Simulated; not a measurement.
# In3Rh: the cost of one run

Method: DFT PBE, scalar-relativistic, plane waves, PAW.

## (1) The system as given

Symmetry: P6/mmm, No. 191, hexagonal system. The conventional cell has a = 4.888 Å, b = 4.888 Å, c = 4.406 Å, α = 90.00°, β = 90.00°, γ = 120.00°. In (site symmetry mmm) has 2 Rh at 2.44 Å and 4 In at 2.44 Å as nearest neighbours. Rh (site symmetry 6/mmm) has 6 In at 2.44 Å as nearest neighbours.

Structure file:

```
In Rh
1.0
     4.88751    0.00000    0.00000
    -2.44376    4.23271    0.00000
     0.00000    0.00000    4.40554
In Rh
3 1
Direct
  0.50000 0.00000 0.50000
  0.00000 0.50000 0.50000
  0.50000 0.50000 0.50000
  0.00000 0.00000 0.50000
```

A structure generator made this guess: random cell by space group and Wyckoff sites (P6/mmm, No. 191). Its size is a rough estimate.

## (2) A first look at the guess

The input, input.yaml:

```yaml
crystal:
  lattice:
    - [4.8875121, 0.0, 0.0]
    - [-2.44375605, 4.23270964, 0.0]
    - [0.0, 0.0, 4.40554109]
  atoms:
    - { symbol: In, position: [0.5, 0.0, 0.5] }
    - { symbol: In, position: [0.0, 0.5, 0.5] }
    - { symbol: In, position: [0.5, 0.5, 0.5] }
    - { symbol: Rh, position: [0.0, 0.0, 0.5] }
basis:
  ecutwfc: 420
kpoints:
  mp_grid: { grid: [6, 6, 4] }
hamiltonian:
  xc: pbe
scf:
  occupations: { method: gaussian, width: 0.1 }
  lower_state_search: "off"
output:
  forces: true
  stress: true
  eigenvalues: true
```

On the command line:

```bash
dft run input.yaml --threads 1 --pin off --max-ram 2560MiB --backend cpu --events-out ev --progress --plain --runs-dir out
```

**Question.** How long does this run take on 1 thread of Arm Neoverse V1, shared host, and how much memory does it need?

About 4 s, with a peak of 0.36 GiB.
